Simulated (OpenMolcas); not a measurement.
# CH7FSi2 (SMILES F[SiH2]C[SiH3]), step by step

We compute the energy (HF/ANO-RCC-MB), then a single-point energy (CASSCF(2,2)/ANO-RCC-VDZP), then an energy scan (CASPT2(2,2)/ANO-RCC-VDZP), then an energy scan (SC-NEVPT2(2,2)/ANO-RCC-VDZP), then the energy along one coordinate (MC-PDFT[tPBE](2,2)/ANO-RCC-VDZP) of CH7FSi2. 

The results are computed with OpenMolcas 26.06.

**1. The structure to begin with**

The species is CH7FSi2 (11 atoms), meant as a singlet with charge 0. As SMILES, `F[SiH2]C[SiH3]`. The shape is that of a PBE0-D4/def2-TZVP optimisation. This is one conformer, not always the lowest.

Bond lengths: F1–Si2 1.604 Å, Si2–C3 1.854 Å, C3–Si4 1.877 Å, Si2–H5 1.484 Å, Si2–H6 1.484 Å, C3–H7 1.097 Å, C3–H8 1.095 Å, Si4–H9 1.485 Å, Si4–H10 1.488 Å, Si4–H11 1.487 Å. Some angles: F1–Si2–C3 109.3°, Si2–C3–Si4 115.3°, F1–Si2–H5 107.5°, F1–Si2–H6 107.1°, C3–Si2–H5 110.7°, C3–Si2–H6 112.0°, Si2–C3–H7 107.4°, Si2–C3–H8 109.5°, Si4–C3–H7 108.3°, Si4–C3–H8 109.0°.

**2. A single-point energy at HF/ANO-RCC-MB (DKH2) (run 1)**

File struct.xyz:

```xyz
11

F     -1.629100     1.667400     0.202000
Si    -0.069200     1.498400     0.534400
C      0.349200    -0.305900     0.605500
Si    -0.157200    -1.306900    -0.899700
H      0.694000     2.172900    -0.545000
H      0.175700     2.177500     1.831400
H      1.437100    -0.385200     0.722600
H     -0.101300    -0.751100     1.498900
H     -1.636400    -1.388400    -0.995700
H      0.369900    -0.665700    -2.134100
H      0.392600    -2.686000    -0.812200
```

File step1.inp:

```
&GATEWAY
  COORD=struct.xyz
  BASIS=ANO-RCC-MB
  GROUP=NoSym

&SEWARD

&SCF
  PRORBITALS=0

&LOCALISATION
  OCCUPIED
  FREEZE
  PIPEK-MEZEY

&LOCALISATION
  FILEORB=$Project.LocOrb
  VIRTUAL
  PIPEK-MEZEY
```

Run with:

```
$ export MOLCAS_MEM=1860
$ pymolcas step1.inp > step1.log
```

Output:

```text
--- Start Module: gateway ---
[...]
--- Stop Module: gateway /rc=_RC_ALL_IS_WELL_ ---
[...]
      Basis functions           35
[...]
       Convergence after   9 Iterations
[...]
::    Total SCF energy                               -720.3661599417
[...]
      Total spin, S                                     0.0000000000
[...]
      Total electronic charge=   50.000000
      Total            charge=   -0.000000
[...]
      Dipole Moment (debye):
      Origin of the operator (angstrom)=   -0.3378    0.3386    0.0047
                   X=  2.0554E+00               Y= -6.2405E-01               Z=  8.8298E-01           Total=  2.3224E+00
      Quadrupole Moment (debye*angstrom):
[...]
--- Start Module: localisation ---
[...]
--- Stop Module: localisation /rc=_RC_ALL_IS_WELL_ ---
--- Start Module: localisation ---
[...]
--- Stop Module: localisation /rc=_RC_ALL_IS_WELL_ ---
[...]
```

Run time: 6 s. Hardware: 1 thread of Intel Xeon Platinum 8259CL at 2.50GHz (Skylake/Cascade Lake), shared host; peak memory 0.38 GiB.

**3. A single-point energy at CASSCF(2,2)/ANO-RCC-VDZP (DKH2, RICD fitting) (run 2)**

struct.xyz is that of step 2.

File step2.input:

```
&GATEWAY
  Coord=struct.xyz
  Basis=ANO-RCC-MB
  Group=NoSym

&SEWARD

&RASSCF
  FileOrb=$CurrDir/step1.LocOrb
  Alter=1
  1 26 27
  Spin=1
  Nactel=2 0 0
  Inactive=24
  Ras2=2
  OrbListing=Nothing
>>> COPY $Project.RunFile RUNFIL1
>>> COPY $Project.RasOrb INPORB

&GATEWAY
  Coord=struct.xyz
  Basis=ANO-RCC-VDZP
  Group=NoSym
  RICD

&SEWARD
>>> COPY $Project.RunFile RUNFIL2

&EXPBAS

&RASSCF
  FileOrb=$Project.ExpOrb
  Spin=1
  Nactel=2 0 0
  Inactive=24
  Ras2=2
  OrbListing=Nothing
  OrbAppear=Compact
```

Run with:

```
$ export MOLCAS_MEM=1860
$ pymolcas step2.input > step2.log
```

Output:

```text
--- Start Module: gateway ---
[...]
--- Stop Module: gateway /rc=_RC_ALL_IS_WELL_ ---
[...]
      Basis functions           35
[...]
      Number of active orbitals                  2
[...]
      Spin quantum number                      0.0
[...]
      Active orbitals                            2
[...]
      Number of CSFs                             3
[...]
      Number of root(s) required                 1
[...]
      Convergence after 12 iterations
[...]
      printout of CI-coefficients larger than  0.05 for root  1
      energy=    -720.377335
      conf/sym  11     Coeff  Weight
             1  20   0.99532 0.99066
             3  02  -0.09663 0.00934
      Natural orbitals and occupation numbers for root  1
      sym 1:   1.981324   0.018676
      ************************************************************************************************************************
      *                                                    Final results                                                     *
[...]
::    RASSCF root number  1 Total energy:   -720.37733511
[...]
      Basis functions           99
[...]
--- Start Module: expbas ---
[...]
--- Stop Module: expbas /rc=_RC_ALL_IS_WELL_ ---
--- Start Module: rasscf ---
[...]
      Convergence after 17 iterations
[...]
      Natural orbitals and occupation numbers for root  1
      sym 1:   1.985729   0.014271
      ************************************************************************************************************************
      *                                                    Final results                                                     *
[...]
::    RASSCF root number  1 Total energy:   -720.70943156
[...]
      Total electronic charge=   50.000000
      Total            charge=   -0.000000
[...]
      Dipole Moment (debye):
      Origin of the operator (angstrom)=   -0.3378    0.3386    0.0047
                   X=  1.9242E+00               Y= -7.6863E-01               Z=  8.7325E-01           Total=  2.2486E+00
      Quadrupole Moment (debye*angstrom):
[...]
--- Stop Module: rasscf /rc=_RC_ALL_IS_WELL_ ---
[...]
```

Wall time 20 s (1 thread of Intel Xeon Platinum 8259CL at 2.50GHz (Skylake/Cascade Lake), shared host); peak memory 0.38 GiB.

**4. The energy along one coordinate at CASPT2(2,2)/ANO-RCC-VDZP (DKH2, RICD fitting, ipea shift 0.25 Eh, pt2 variant SS) (run 3)**

File step3.inp:

```
* CH7FSi2 CASPT2
>>> EXPORT MOLCAS_PRINT=2
>>> COPY $CurrDir/step2.RasOrb $Project.RasOrb
>>> ForEach K in (1, 2, 3, 4, 5, 6, 7, 8, 9)
&GATEWAY
COORD=$CurrDir/point$K.xyz
BASIS=ANO-RCC-VDZP
GROUP=NoSym
RICD
&SEWARD
&RASSCF
FILEORB=$Project.RasOrb
SPIN=1
NACTEL=2 0 0
INACTIVE=24
RAS2=2
ORBLISTING=Nothing
ORBAPPEAR=Compact
&CASPT2
IMAGINARY=0.2
FROZEN=12
>>> EndDo
```

Run with:

```
$ export MOLCAS_MEM=1860
$ pymolcas step3.inp > step3.log
```

Output:

```text
[...]
      Basis functions           99
[...]
      Number of active orbitals                  2
[...]
      Spin quantum number                      0.0
[...]
      Active orbitals                            2
[...]
      Number of CSFs                             3
[...]
      Number of root(s) required                 1
[...]
      Convergence after 10 iterations
[...]
      printout of CI-coefficients larger than  0.05 for root  1
      energy=    -720.686998
      conf/sym  11     Coeff  Weight
             1  20   0.99772 0.99544
             3  02  -0.06756 0.00456
      Natural orbitals and occupation numbers for root  1
      sym 1:   1.990871   0.009129
      ************************************************************************************************************************
      *                                                    Final results                                                     *
[...]
::    RASSCF root number  1 Total energy:   -720.68699825
[...]
      E2 (Variational):          -0.5365364543
[...]
::    CASPT2 Root  1     Total energy:   -721.22353471
[...]
      Convergence after 10 iterations
[...]
      Natural orbitals and occupation numbers for root  1
      sym 1:   1.985713   0.014287
      ************************************************************************************************************************
      *                                                    Final results                                                     *
[...]
      Convergence after 11 iterations
[...]
      Natural orbitals and occupation numbers for root  1
      sym 1:   1.717725   0.282275
      ************************************************************************************************************************
      *                                                    Final results                                                     *
[...]
      Convergence after 13 iterations
[...]
      Natural orbitals and occupation numbers for root  1
      sym 1:   1.445605   0.554395
      ************************************************************************************************************************
      *                                                    Final results                                                     *
[...]
      Convergence after 10 iterations
[...]
      Natural orbitals and occupation numbers for root  1
      sym 1:   1.183417   0.816583
      ************************************************************************************************************************
      *                                                    Final results                                                     *
[...]
::    RASSCF root number  1 Total energy:   -720.57002050
[...]
::    CASPT2 Root  1     Total energy:   -721.08152498
[...]
      Convergence after  6 iterations
[...]
      Natural orbitals and occupation numbers for root  1
      sym 1:   1.041434   0.958566
      ************************************************************************************************************************
      *                                                    Final results                                                     *
[...]
::    RASSCF root number  1 Total energy:   -720.56878577
[...]
      Dipole Moment (debye):
      Origin of the operator (angstrom)=   -0.7739    2.2193   -0.0694
                   X=  2.0092E+00               Y= -6.4265E-01               Z=  8.7716E-01           Total=  2.2846E+00
      Quadrupole Moment (debye*angstrom):
[...]
      E2 (Variational):          -0.5106266993
      Total energy:            -721.0794124740
[...]
      Reference weight:           0.85037
[...]
::    CASPT2 Root  1     Total energy:   -721.07941247
[...]
```

Run time: 2.2 min. Hardware: 1 thread of Intel Xeon Platinum 8259CL at 2.50GHz (Skylake/Cascade Lake), shared host; peak memory 0.084 GiB.

The scan, from its lowest point:

```
C3–Si2 (Å)  energy (kJ/mol)
     1.668             50.8
     1.854              0.0
     2.039             21.7
     2.317            103.2
     2.688            221.6
     3.151            330.9
     3.707            397.3
     4.448            423.6
     5.561            429.2
```

**5. An energy scan at SC-NEVPT2(2,2)/ANO-RCC-VDZP (DKH2, RICD fitting, pt2 variant SC-NEVPT2) (run 4)**

File step4.inp:

```
>>> COPY $CurrDir/step2.RasOrb $Project.RasOrb
>>> ForEach K in (1, 2, 3, 4, 5, 6, 7, 8, 9)

&GATEWAY
  Coord = $CurrDir/point$K.xyz
  Basis = ANO-RCC-VDZP
  Group = NoSym
  RICD

&SEWARD

&RASSCF
  FileOrb = $Project.RasOrb
  Spin = 1
  Nactel = 2 0 0
  Inactive = 24
  Ras2 = 2
  OrbListing = Nothing
  OrbAppear = Compact

&CASPT2
  SC-NEVPT2
  Frozen = 12
>>> EndDo
```

Run with:

```
$ export MOLCAS_MEM=1860
$ pymolcas step4.inp > step4.log
```

Output:

```text
--- Start Module: gateway ---
[...]
--- Stop Module: gateway /rc=_RC_ALL_IS_WELL_ ---
[...]
      Basis functions           99
[...]
      Number of active orbitals                  2
[...]
      Spin quantum number                      0.0
[...]
      Active orbitals                            2
[...]
      Number of CSFs                             3
[...]
      Number of root(s) required                 1
[...]
      Convergence after 10 iterations
[...]
      printout of CI-coefficients larger than  0.05 for root  1
      energy=    -720.686998
      conf/sym  11     Coeff  Weight
             1  20   0.99772 0.99544
             3  02  -0.06756 0.00456
      Natural orbitals and occupation numbers for root  1
      sym 1:   1.990871   0.009129
      ************************************************************************************************************************
      *                                                    Final results                                                     *
[...]
::    RASSCF root number  1 Total energy:   -720.68699825
[...]
      E2 (Variational):          -0.5317985966
[...]
::    SC-NEVPT2 Root  1     Total energy:   -721.21872012
[...]
      Convergence after 10 iterations
[...]
      Natural orbitals and occupation numbers for root  1
      sym 1:   1.985713   0.014287
      ************************************************************************************************************************
      *                                                    Final results                                                     *
[...]
      Convergence after 11 iterations
[...]
      Natural orbitals and occupation numbers for root  1
      sym 1:   1.717725   0.282275
      ************************************************************************************************************************
      *                                                    Final results                                                     *
[...]
      Convergence after 13 iterations
[...]
      Natural orbitals and occupation numbers for root  1
      sym 1:   1.445605   0.554395
      ************************************************************************************************************************
      *                                                    Final results                                                     *
[...]
      Convergence after 10 iterations
[...]
      Natural orbitals and occupation numbers for root  1
      sym 1:   1.183417   0.816583
      ************************************************************************************************************************
      *                                                    Final results                                                     *
[...]
::    RASSCF root number  1 Total energy:   -720.57002050
[...]
::    SC-NEVPT2 Root  1     Total energy:   -721.07816923
[...]
--- Start Module: rasscf ---
[...]
      Convergence after  6 iterations
[...]
      Natural orbitals and occupation numbers for root  1
      sym 1:   1.041434   0.958566
      ************************************************************************************************************************
      *                                                    Final results                                                     *
[...]
::    RASSCF root number  1 Total energy:   -720.56878577
[...]
      Total electronic charge=   50.000000
      Total            charge=   -0.000000
[...]
--- Stop Module: rasscf /rc=_RC_ALL_IS_WELL_ ---
[...]
      E2 (Variational):          -0.5073524603
      Total energy:            -721.0761382351
[...]
      Reference weight:           0.85036
[...]
::    SC-NEVPT2 Root  1     Total energy:   -721.07613824
[...]
```

Run time: 2.2 min. Hardware: 1 thread of Intel Xeon Platinum 8259CL at 2.50GHz (Skylake/Cascade Lake), shared host; peak memory 0.084 GiB.

The scan, from its lowest point:

```
C3–Si2 (Å)  energy (kJ/mol)
     1.668             53.2
     1.854              0.0
     2.039             19.3
     2.317             98.4
     2.688            216.9
     3.151            329.0
     3.707            396.7
     4.448            422.3
     5.561            427.6
```

**6. An energy scan at MC-PDFT[tPBE](2,2)/ANO-RCC-VDZP (DKH2, RICD fitting) (run 5)**

File step5.inp:

```
* CH7FSi2 MC-PDFT
>>> COPY $CurrDir/step2.RasOrb $Project.RasOrb
>>> ForEach K in (1, 2, 3, 4, 5, 6, 7, 8, 9)

&GATEWAY
 COORD=$CurrDir/point$K.xyz
 BASIS=ANO-RCC-VDZP
 GROUP=NoSym
 RICD

&SEWARD

&RASSCF
 FILEORB=$Project.RasOrb
 SPIN=1
 NACTEL=2 0 0
 INACTIVE=24
 RAS2=2
 ORBLISTING=Nothing
 ORBAPPEAR=Compact

&MCPDFT
 KSDFT=T:PBE
>>> EndDo
```

Run with:

```
$ export MOLCAS_MEM=1860
$ pymolcas step5.inp > step5.log
```

Output:

```text
--- Start Module: gateway ---
[...]
--- Stop Module: gateway /rc=_RC_ALL_IS_WELL_ ---
[...]
      Basis functions           99
[...]
      Number of active orbitals                  2
[...]
      Spin quantum number                      0.0
[...]
      Active orbitals                            2
[...]
      Number of CSFs                             3
[...]
      Number of root(s) required                 1
[...]
      Convergence after 10 iterations
[...]
      printout of CI-coefficients larger than  0.05 for root  1
      energy=    -720.686998
      conf/sym  11     Coeff  Weight
             1  20   0.99772 0.99544
             3  02  -0.06756 0.00456
      Natural orbitals and occupation numbers for root  1
      sym 1:   1.990871   0.009129
      ************************************************************************************************************************
      *                                                    Final results                                                     *
[...]
::    RASSCF root number  1 Total energy:   -720.68699825
[...]
::    MCPDFT root number  1 Total energy:   -722.07905423
[...]
      Convergence after 10 iterations
[...]
      Natural orbitals and occupation numbers for root  1
      sym 1:   1.985713   0.014287
      ************************************************************************************************************************
      *                                                    Final results                                                     *
[...]
      Convergence after 11 iterations
[...]
      Natural orbitals and occupation numbers for root  1
      sym 1:   1.717725   0.282275
      ************************************************************************************************************************
      *                                                    Final results                                                     *
[...]
      Convergence after 13 iterations
[...]
      Natural orbitals and occupation numbers for root  1
      sym 1:   1.445605   0.554395
      ************************************************************************************************************************
      *                                                    Final results                                                     *
[...]
      Convergence after 10 iterations
[...]
      Natural orbitals and occupation numbers for root  1
      sym 1:   1.183417   0.816583
      ************************************************************************************************************************
      *                                                    Final results                                                     *
[...]
::    RASSCF root number  1 Total energy:   -720.57002050
[...]
::    MCPDFT root number  1 Total energy:   -721.93126604
[...]
      Convergence after  6 iterations
[...]
      Natural orbitals and occupation numbers for root  1
      sym 1:   1.041434   0.958566
      ************************************************************************************************************************
      *                                                    Final results                                                     *
[...]
::    RASSCF root number  1 Total energy:   -720.56878577
[...]
      Total electronic charge=   50.000000
      Total            charge=   -0.000000
[...]
      Dipole Moment (debye):
      Origin of the operator (angstrom)=   -0.7739    2.2193   -0.0694
                   X=  2.0092E+00               Y= -6.4265E-01               Z=  8.7716E-01           Total=  2.2846E+00
      Quadrupole Moment (debye*angstrom):
[...]
::    MCPDFT root number  1 Total energy:   -721.92970982
[...]
```

It took 2.4 min on 1 thread of Intel Xeon Platinum 8259CL at 2.50GHz (Skylake/Cascade Lake), shared host; peak memory 0.084 GiB.

The scan, from its lowest point:

```
C3–Si2 (Å)  energy (kJ/mol)
     1.668             49.3
     1.854              0.0
     2.039             21.0
     2.317            100.4
     2.688            219.0
     3.151            335.2
     3.707            409.7
     4.448            437.3
     5.561            441.4
```

**7. Summary of results**

| quantity | value |
| --- | --- |
| run 1, HF/ANO-RCC-MB: total energy | -720.36616 Eh |
| run 1, HF/ANO-RCC-MB: dipole moment | 2.32 D |
| run 1, HF/ANO-RCC-MB: HOMO energy | -12.93 eV |
| run 1, HF/ANO-RCC-MB: LUMO energy | 6.18 eV |
| run 1, HF/ANO-RCC-MB: HOMO–LUMO gap | 19.12 eV |
| run 2, CASSCF(2,2)/ANO-RCC-VDZP: total energy | -720.70943 Eh |
| run 2, CASSCF(2,2)/ANO-RCC-VDZP: dipole moment (CASSCF density) | 2.25 D |
| run 3, CASPT2(2,2)/ANO-RCC-VDZP: lowest energy of the scan | -721.24288 Eh |
| run 4, SC-NEVPT2(2,2)/ANO-RCC-VDZP: lowest energy of the scan | -721.23900 Eh |
| run 5, MC-PDFT[tPBE](2,2)/ANO-RCC-VDZP: lowest energy of the scan | -722.09783 Eh |

What this shows: Mulliken charges (run 1, HF/ANO-RCC-MB) run from -0.80 on C3 to +1.00 on Si2. Mulliken charges (run 2, CASSCF(2,2)/ANO-RCC-VDZP) run from -0.51 on F1 to +0.92 on Si2; they depend strongly on the basis.
